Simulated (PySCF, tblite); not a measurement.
# C₆H₈BNO₂, a cluster of ions as drawn: infrared bands, interaction energy, NMR shifts and electronic excitations, part 3 of 3

tblite 0.8.0 and PySCF 2.14.0. Atoms count from 0, parts from 1. Earlier steps stand in the parts before.

## 7. Shielding tensors: PBE0/STO-3G

What the job is given:

```
{"job": {"kind": "nmr", "xc": "PBE0", "basis": "STO-3G", "pop": false, "scf": {"conv": 1e-08}}, "charge": 0, "multiplicity": 1, "parts": [{"atoms": "0-14", "charge": 1, "multiplicity": 1}, {"atoms": "15-17", "charge": -1, "multiplicity": 1}]}
C     -2.046291     0.145941    -0.241280
N     -0.616654     0.049713    -0.065185
C      0.133331     1.182796     0.079105
C      1.471801     1.138159     0.231799
C      2.115398    -0.138570     0.234913
C      1.414596    -1.246211    -0.046230
C      0.003157    -1.147026    -0.510095
H     -2.522214    -0.727170     0.207567
H     -2.415021     1.040500     0.255495
H     -2.320261     0.188295    -1.299856
H     -0.421930     2.106672     0.135350
H      2.041452     2.036951     0.386724
H      3.158163    -0.199792     0.506104
H      1.856322    -2.228856    -0.049877
H     -0.603178    -2.014248    -0.217439
O     -0.032130    -1.235371    -1.985144
B      0.335786    -0.322218    -2.833509
O      0.613409     0.486536    -3.677699
```

Method: GIAO PBE0/STO-3G NMR shielding, non-relativistic, gas phase.

Output:

```text
final grid: 154840 points
cycle   1  E = -456.9199793908  dE =  2.156e+00  |g| = 7.831e-01  |ddm| = 6.015e+00
cycle   2  E = -456.2979688604  dE =  6.220e-01  |g| = 1.786e+00  |ddm| = 2.683e+00
cycle   3  E = -457.1010155019  dE = -8.030e-01  |g| = 3.573e-01  |ddm| = 1.884e+00
cycle   4  E = -457.1341880030  dE = -3.317e-02  |g| = 8.962e-02  |ddm| = 4.799e-01
cycle   5  E = -457.1362490809  dE = -2.061e-03  |g| = 2.958e-02  |ddm| = 1.214e-01
cycle   6  E = -457.1365045210  dE = -2.554e-04  |g| = 7.147e-03  |ddm| = 4.557e-02
cycle   7  E = -457.1365208223  dE = -1.630e-05  |g| = 1.420e-03  |ddm| = 1.191e-02
cycle   8  E = -457.1365213972  dE = -5.749e-07  |g| = 5.600e-04  |ddm| = 2.442e-03
cycle   9  E = -457.1365214867  dE = -8.950e-08  |g| = 1.339e-04  |ddm| = 7.652e-04
cycle  10  E = -457.1365214917  dE = -4.925e-09  |g| = 5.075e-05  |ddm| = 2.216e-04
converged SCF energy = -457.1365214917

GIAO shielding tensors (ppm)
atom      isotropic    diamagn.    paramagn.     s11        s22        s33       span
  0 C      194.832     245.331     -50.499    170.510    182.417    231.568     61.059
  1 N      257.335     314.797     -57.461    213.572    256.412    302.021     88.448
  2 C      125.836     256.479    -130.643     57.090    132.228    188.190    131.100
  3 C      145.143     256.167    -111.024     72.200    144.418    218.812    146.613
  4 C      127.485     254.181    -126.696     43.310    116.730    222.414    179.104
  5 C      146.487     253.807    -107.319     74.015    147.044    218.403    144.389
  6 C      160.435     248.951     -88.516    127.957    158.900    194.450     66.493
  7 H       30.628      30.820      -0.192     25.090     27.953     38.840     13.750
  8 H       30.579      31.300      -0.721     24.796     28.644     38.298     13.502
  9 H       30.077      30.756      -0.679     24.700     28.616     36.915     12.215
 10 H       27.462      33.900      -6.438     23.207     29.251     29.928      6.721
 11 H       27.677      31.961      -4.284     24.382     27.671     30.978      6.595
 12 H       26.811      30.231      -3.420     24.239     26.919     29.274      5.035
 13 H       28.019      30.733      -2.714     23.535     27.921     32.601      9.066
 14 H       28.803      31.742      -2.938     24.155     26.763     35.492     11.338
 15 O      322.699     376.652     -53.953    281.209    334.161    352.728     71.519
 16 B      131.481     211.505     -80.024     83.018     87.912    223.514    140.496
 17 O      192.958     384.831    -191.873     74.545    142.667    361.661    287.116

== part 1 alone, relaxed ==
final grid: 121216 points
cycle   1  E = -284.1388695494  dE =  1.650e+00  |g| = 2.751e-01  |ddm| = 5.234e+00
cycle   2  E = -284.1112254529  dE =  2.764e-02  |g| = 4.059e-01  |ddm| = 8.802e-01
cycle   3  E = -284.1649715466  dE = -5.375e-02  |g| = 3.768e-02  |ddm| = 5.601e-01
cycle   4  E = -284.1653704413  dE = -3.989e-04  |g| = 1.710e-02  |ddm| = 7.196e-02
cycle   5  E = -284.1654574811  dE = -8.704e-05  |g| = 4.716e-03  |ddm| = 2.577e-02
cycle   6  E = -284.1654642844  dE = -6.803e-06  |g| = 2.468e-04  |ddm| = 6.025e-03
cycle   7  E = -284.1654642965  dE = -1.213e-08  |g| = 1.737e-04  |ddm| = 5.028e-04
cycle   8  E = -284.1654643048  dE = -8.311e-09  |g| = 1.913e-05  |ddm| = 1.870e-04
converged SCF energy = -284.1654643048

GIAO shielding tensors (ppm)
atom      isotropic    diamagn.    paramagn.     s11        s22        s33       span
  0 C      186.571     242.742     -56.172    158.412    171.524    229.777     71.364
  1 N      175.491     312.531    -137.041     85.993    148.863    291.616    205.623
  2 C      115.193     253.753    -138.560     49.076    100.609    195.894    146.817
  3 C      121.437     253.159    -131.722     42.290     95.749    226.272    183.982
  4 C      110.037     252.227    -142.191     26.046     73.212    230.852    204.806
  5 C      121.510     253.182    -131.672     42.158     95.769    226.605    184.447
  6 C      115.367     253.877    -138.510     49.268     98.186    198.647    149.378
  7 H       28.322      28.337      -0.014     23.921     25.396     35.651     11.730
  8 H       28.542      29.063      -0.521     22.519     27.643     35.463     12.944
  9 H       28.346      28.729      -0.383     22.702     26.872     35.464     12.762
 10 H       24.325      31.061      -6.736     19.478     25.689     27.810      8.332
 11 H       23.970      29.009      -5.039     20.137     25.257     26.515      6.378
 12 H       23.596      28.173      -4.577     20.363     24.197     26.227      5.864
 13 H       23.962      29.032      -5.071     20.133     25.245     26.506      6.374
 14 H       24.288      30.983      -6.696     19.333     25.550     27.980      8.647

== part 2 alone, relaxed ==
final grid: 33624 points
cycle   1  E = -172.4756975409  dE =  5.510e-01  |g| = 7.796e-01  |ddm| = 2.749e+00
cycle   2  E = -172.3351861281  dE =  1.405e-01  |g| = 1.066e+00  |ddm| = 2.112e+00
cycle   3  E = -172.6835347037  dE = -3.483e-01  |g| = 4.684e-03  |ddm| = 1.227e+00
cycle   4  E = -172.6835451052  dE = -1.040e-05  |g| = 1.937e-03  |ddm| = 1.191e-02
cycle   5  E = -172.6835461866  dE = -1.081e-06  |g| = 1.041e-04  |ddm| = 2.693e-03
cycle   6  E = -172.6835461897  dE = -3.118e-09  |g| = 2.426e-05  |ddm| = 1.629e-04
converged SCF energy = -172.6835461897

GIAO shielding tensors (ppm)
atom      isotropic    diamagn.    paramagn.     s11        s22        s33       span
  0 O      279.764     388.315    -108.551    213.429    213.429    412.434    199.005
  1 B      128.814     216.618     -87.804     77.993     77.993    230.456    152.463
  2 O      279.767     388.316    -108.549    213.433    213.433    412.435    199.002
```

Run time: 18 s. Hardware: 1 thread of Arm Neoverse N1, shared host; peak memory 0.54 GiB.

A minimal basis is unusable here, so the run is left out of the summary.

## 8. Excited states and response: KT2/cc-pVDZ

Same as in step 7 but for these lines:

```diff
@@ -1,2 +1,2 @@
-{"job": {"kind": "nmr", "xc": "PBE0", "basis": "STO-3G", "pop": false, "scf": {"conv": 1e-08}}, "charge": 0, "multiplicity": 1, "parts": [{"atoms": "0-14", "charge": 1, "multiplicity": 1}, {"atoms": "15-17", "charge": -1, "multiplicity": 1}]}
+{"job": {"kind": "uv", "xc": "KT2", "basis": "cc-pVDZ", "nstates": 1, "ntriplets": 0, "tda": true, "scf": {"guess": "1e", "max_cycle": 8}}, "charge": 0, "multiplicity": 1, "parts": [{"atoms": "0-14", "charge": 1, "multiplicity": 1}, {"atoms": "15-17", "charge": -1, "multiplicity": 1}]}
 C     -2.046291     0.145941    -0.241280
```

With the program's defaults for keys left out, this is: TDA KT2/cc-pVDZ, vertical, gas phase, core orbitals frozen in the response.

Output:

```text
final grid: 154840 points
cycle   1  E = -339.5586813581  dE =  3.167e+01  |g| = 1.457e+01  |ddm| = 9.977e+01
cycle   2  E = -337.7173869833  dE =  1.841e+00  |g| = 1.583e+01  |ddm| = 9.100e+01
cycle   3  E = -420.6571910770  dE = -8.294e+01  |g| = 9.601e+00  |ddm| = 5.226e+01
cycle   4  E = -391.9081411119  dE =  2.875e+01  |g| = 1.146e+01  |ddm| = 5.126e+01
cycle   5  E = -462.3862421848  dE = -7.048e+01  |g| = 4.800e+00  |ddm| = 4.501e+01
cycle   6  E = -457.1197941958  dE =  5.266e+00  |g| = 6.553e+00  |ddm| = 1.556e+01
cycle   7  E = -470.3211990388  dE = -1.320e+01  |g| = 1.986e+00  |ddm| = 1.019e+01
cycle   8  E = -470.5123484742  dE = -1.911e-01  |g| = 1.621e+00  |ddm| = 4.296e+00
SCF not converged, last energy = -470.5123484742
```

Run time: 38 s. Hardware: 1 thread of Arm Neoverse N1, shared host; peak memory 0.61 GiB.

Diagnosis: The cap of 8 cycles ended the SCF at a gradient of 1.6e+00. The remedy is to raise the cap. Numbers printed on the way are no properties of the molecule.

## 9. Interaction energy: minimum 2 of the search, PBE0-D3(BJ)/def2-SVP

What the job is given:

```
{"job": {"kind": "inter", "xc": "PBE0", "basis": "def2-SVP", "disp": "d3bj"}, "charge": 0, "multiplicity": 1, "parts": [{"atoms": "0-14", "charge": 1, "multiplicity": 1}, {"atoms": "15-17", "charge": -1, "multiplicity": 1}]}
C     -2.117860     0.133484     0.023694
N     -0.678315     0.048808    -0.036323
C      0.037612     1.252681    -0.257934
C      1.489257     1.102529     0.042394
C      2.072612    -0.103974     0.021009
C      1.283835    -1.282696    -0.156499
C     -0.058335    -1.159801    -0.173158
H     -2.527983    -0.829779     0.320398
H     -2.404827     0.881913     0.766415
H     -2.547425     0.420921    -0.941360
H     -0.429142     2.068932     0.315261
H      2.043543     2.014505     0.187907
H      3.135084    -0.205216     0.180342
H      1.751166    -2.248463    -0.232732
H     -0.714496    -2.014914    -0.232615
O     -0.060099     1.695843    -1.662931
B     -1.051504     1.715339    -2.492502
O     -1.933135     1.758033    -3.310838
```

Level: PBE0-D3(BJ)/def2-SVP interaction energy, counterpoise and uncorrected, gas phase.

Output:

```text
part 1, own basis, geometry of the cluster
coarse grid: 12544 points
cycle   1  E = -287.2849002844  dE =  1.276e+00  |g| = 4.110e-01  |ddm| = 4.122e+00
cycle   2  E = -287.1595530208  dE =  1.253e-01  |g| = 8.142e-01  |ddm| = 1.134e+00
cycle   3  E = -287.3303393185  dE = -1.708e-01  |g| = 5.526e-02  |ddm| = 7.562e-01
cycle   4  E = -287.3306646378  dE = -3.253e-04  |g| = 4.394e-02  |ddm| = 9.666e-02
cycle   5  E = -287.3311342733  dE = -4.696e-04  |g| = 1.215e-02  |ddm| = 4.799e-02
cycle   6  E = -287.3311706022  dE = -3.633e-05  |g| = 3.136e-03  |ddm| = 1.363e-02
cycle   7  E = -287.3311731844  dE = -2.582e-06  |g| = 7.008e-04  |ddm| = 3.618e-03
final grid: 121216 points
cycle   8  E = -287.3710277617  dE = -3.207e-05  |g| = 6.237e-03  |ddm| = 3.224e-02
cycle   9  E = -287.3710289201  dE = -1.158e-06  |g| = 6.019e-03  |ddm| = 1.268e-02
cycle  10  E = -287.3710384060  dE = -9.486e-06  |g| = 1.211e-03  |ddm| = 6.600e-03
cycle  11  E = -287.3710387781  dE = -3.721e-07  |g| = 2.271e-04  |ddm| = 1.282e-03
cycle  12  E = -287.3710387905  dE = -1.233e-08  |g| = 3.645e-05  |ddm| = 2.372e-04
cycle  13  E = -287.3710387906  dE = -1.635e-10  |g| = 2.431e-05  |ddm| = 5.219e-05
converged SCF energy = -287.3710387906

part 2, own basis, geometry of the cluster
coarse grid: 3264 points
cycle   1  E = -174.8420722006  dE =  3.188e-01  |g| = 1.072e+00  |ddm| = 2.305e+00
cycle   2  E = -174.5465901386  dE =  2.955e-01  |g| = 1.635e+00  |ddm| = 1.616e+00
cycle   3  E = -175.0594105282  dE = -5.128e-01  |g| = 1.161e-01  |ddm| = 1.046e+00
cycle   4  E = -175.0610342982  dE = -1.624e-03  |g| = 8.629e-02  |ddm| = 1.408e-01
cycle   5  E = -175.0624581368  dE = -1.424e-03  |g| = 1.457e-02  |ddm| = 5.989e-02
cycle   6  E = -175.0625018422  dE = -4.371e-05  |g| = 1.954e-03  |ddm| = 1.512e-02
cycle   7  E = -175.0625025599  dE = -7.177e-07  |g| = 2.498e-04  |ddm| = 1.450e-03
final grid: 33624 points
cycle   8  E = -175.1006150036  dE = -5.362e-06  |g| = 1.069e-02  |ddm| = 1.651e-02
cycle   9  E = -175.1005835742  dE =  3.143e-05  |g| = 1.696e-02  |ddm| = 1.626e-02
cycle  10  E = -175.1006365741  dE = -5.300e-05  |g| = 2.110e-04  |ddm| = 1.004e-02
cycle  11  E = -175.1006365771  dE = -2.987e-09  |g| = 1.680e-04  |ddm| = 2.500e-04
cycle  12  E = -175.1006365818  dE = -4.733e-09  |g| = 6.566e-05  |ddm| = 1.354e-04
cycle  13  E = -175.1006365827  dE = -8.695e-10  |g| = 4.528e-06  |ddm| = 5.439e-05
converged SCF energy = -175.1006365827

part 1, own basis, relaxed alone: E = -287.4180147875 (as before)

part 2, own basis, relaxed alone: E = -175.1059419433 (as before)

cluster
final grid: 154840 points
cycle   1  E = -462.6105339526  dE = -2.625e-01  |g| = 5.512e-01  |ddm| = 2.806e+00
cycle   2  E = -462.5246601688  dE =  8.587e-02  |g| = 8.633e-01  |ddm| = 1.861e+00
cycle   3  E = -462.6831224093  dE = -1.585e-01  |g| = 1.041e-01  |ddm| = 8.875e-01
cycle   4  E = -462.6848372661  dE = -1.715e-03  |g| = 5.868e-02  |ddm| = 1.371e-01
cycle   5  E = -462.6855011132  dE = -6.638e-04  |g| = 2.071e-02  |ddm| = 6.012e-02
cycle   6  E = -462.6855869583  dE = -8.585e-05  |g| = 5.750e-03  |ddm| = 2.249e-02
cycle   7  E = -462.6855945891  dE = -7.631e-06  |g| = 1.581e-03  |ddm| = 6.667e-03
cycle   8  E = -462.6855951794  dE = -5.903e-07  |g| = 4.509e-04  |ddm| = 2.257e-03
cycle   9  E = -462.6855952343  dE = -5.498e-08  |g| = 1.372e-04  |ddm| = 7.307e-04
cycle  10  E = -462.6855952391  dE = -4.801e-09  |g| = 4.240e-05  |ddm| = 2.101e-04
cycle  11  E = -462.6855952395  dE = -3.688e-10  |g| = 2.297e-05  |ddm| = 7.256e-05
converged SCF energy = -462.6855952395

part 1 in the basis of the cluster
final grid: 154840 points
cycle   1  E = -287.3725388156  dE = -1.490e-03  |g| = 4.284e-03  |ddm| = 4.662e-01
cycle   2  E = -287.3725440396  dE = -5.224e-06  |g| = 2.418e-03  |ddm| = 2.722e-02
cycle   3  E = -287.3725444600  dE = -4.204e-07  |g| = 2.083e-03  |ddm| = 5.689e-03
cycle   4  E = -287.3725455295  dE = -1.069e-06  |g| = 5.469e-04  |ddm| = 2.359e-03
cycle   5  E = -287.3725456035  dE = -7.397e-08  |g| = 1.045e-04  |ddm| = 6.813e-04
cycle   6  E = -287.3725456063  dE = -2.794e-09  |g| = 2.476e-05  |ddm| = 1.301e-04
cycle   7  E = -287.3725456064  dE = -1.348e-10  |g| = 1.407e-05  |ddm| = 3.932e-05
converged SCF energy = -287.3725456064

part 2 in the basis of the cluster
final grid: 154840 points
cycle   1  E = -175.1132827846  dE = -1.265e-02  |g| = 4.219e-02  |ddm| = 9.860e-01
cycle   2  E = -175.1129331722  dE =  3.496e-04  |g| = 6.393e-02  |ddm| = 7.512e-02
cycle   3  E = -175.1136885436  dE = -7.554e-04  |g| = 1.218e-02  |ddm| = 5.086e-02
cycle   4  E = -175.1137137608  dE = -2.522e-05  |g| = 5.348e-03  |ddm| = 1.168e-02
cycle   5  E = -175.1137190112  dE = -5.250e-06  |g| = 1.262e-03  |ddm| = 4.199e-03
cycle   6  E = -175.1137193636  dE = -3.524e-07  |g| = 6.339e-05  |ddm| = 1.465e-03
cycle   7  E = -175.1137193647  dE = -1.103e-09  |g| = 1.415e-05  |ddm| = 1.142e-04
cycle   8  E = -175.1137193648  dE = -5.625e-11  |g| = 1.052e-06  |ddm| = 2.612e-05
converged SCF energy = -175.1137193648

Interaction energy (kcal/mol)
  counterpoise     -127.598
  uncorrected      -136.748
  dispersion part    -2.517
  deformation        32.816
  binding           -94.783

Decomposition of the uncorrected value (kcal/mol)
  electrostatic    -243.600
  Pauli             321.204
  orbital          -211.836
  dispersion         -2.517

Charge of each part in the cluster: 0.484 -0.484
```

Run time: 70 s. Hardware: 1 thread of Arm Neoverse N1, shared host; peak memory 0.65 GiB.

In short: -127.6 kcal/mol with counterpoise, basis-set superposition error 9.15.

At this geometry C2 and O15 of different parts are bonded (1.48 Å), so this energy is mostly that of cutting a chemical bond between strained fragments, not an intermolecular interaction.

## 10. Comparing the runs

Energies in kcal/mol, with wall time:

| run | counterpoise | BSSE | electrostatic | Pauli | orbital | dispersion | time |
| --- | --- | --- | --- | --- | --- | --- | --- |
| PBE0-D3(BJ)/def2-SVP | -130.7 | 9.37 | -245.9 | 320.9 | -212.1 | -2.89 | 81 s |
| PW6B95-D3(BJ)/def2-SVP | -127.7 | 9.89 | -244.4 | 319.1 | -210.5 | -1.86 | 2.2 min |
| minimum 2 of the search, PBE0-D3(BJ)/def2-SVP | -127.6 | 9.15 | -243.6 | 321.2 | -211.8 | -2.52 | 70 s |

## 11. Outcome

The summary covers parts 1 to 3.

| quantity | value |
| --- | --- |
| binding energy (GFN2-xTB) | -117.6 kcal/mol (rough: tight binding is poor for bare ions) |
| strongest single infrared mode (GFN2-xTB) | 2100 cm⁻¹ |
| interaction energy, counterpoise (PBE0-D3(BJ)/def2-SVP) | -130.7 kcal/mol |
| superposition error | 9.37 kcal/mol |
| binding energy (with deformation) | -96.35 kcal/mol |
| ΔG of binding, 298 K, 1 atm (xTB thermal terms) | -85.6 kcal/mol |
| ¹³C shifts against TMS (PBE0/pcSseg-1) | 140.5, 134.7, 114.0, 106.3, 91.6, 42.6 ppm |
| ¹H shifts against TMS (PBE0/pcSseg-1) | 6.76, 6.48, 5.89, 5.75, 5.69, 3.99, 3.13, 3.07 ppm |
| ¹⁵N shifts against NH3 (PBE0/pcSseg-1) | 117.3 ppm |
| ¹⁷O shifts against H2O (PBE0/pcSseg-1) | 165.9, 106.8 ppm |
| ¹¹B shifts against BF3·OEt2 (PBE0/pcSseg-1) | 8.4 ppm |
| largest proton shift on binding | H11, -2.88 ppm |
| range of the interaction energy over the runs of this table | -130.7 to -127.6 kcal/mol |
| runs | 8, of which 1 failed and 1 ended on unsound input |

What this shows: New bonds formed on relaxing, so the results belong to the rearranged structure. At its xTB geometry the search ends with the contact C6···O15 (bond, 1.48 Å); 4 starts can't prove it the lowest minimum. No mode is imaginary at GFN2-xTB; the softest lies at 33 cm⁻¹. At this geometry C6 and O15 of different parts are bonded (1.48 Å), so this energy is mostly that of cutting a chemical bond between strained fragments, not an intermolecular interaction. The parts are strongly deformed in the cluster, so the interaction energy holds bonds cut by the partition and is not to be read as the attraction of intact molecules. With harmonic xTB thermal terms the free energy of binding in the gas phase is about -85.6 kcal/mol; soft modes make that rough. The geometry is that of tight binding, not a minimum at this level, so the binding values are rough. On binding (GIAO PBE0/pcSseg-1 NMR shielding, non-relativistic, gas phase), H11 moves most among the protons, 2.88 ppm upfield. The interaction energy runs from -130.7 (PBE0-D3(BJ)/def2-SVP) to -127.6 kcal/mol (minimum 2 of the search, PBE0-D3(BJ)/def2-SVP).
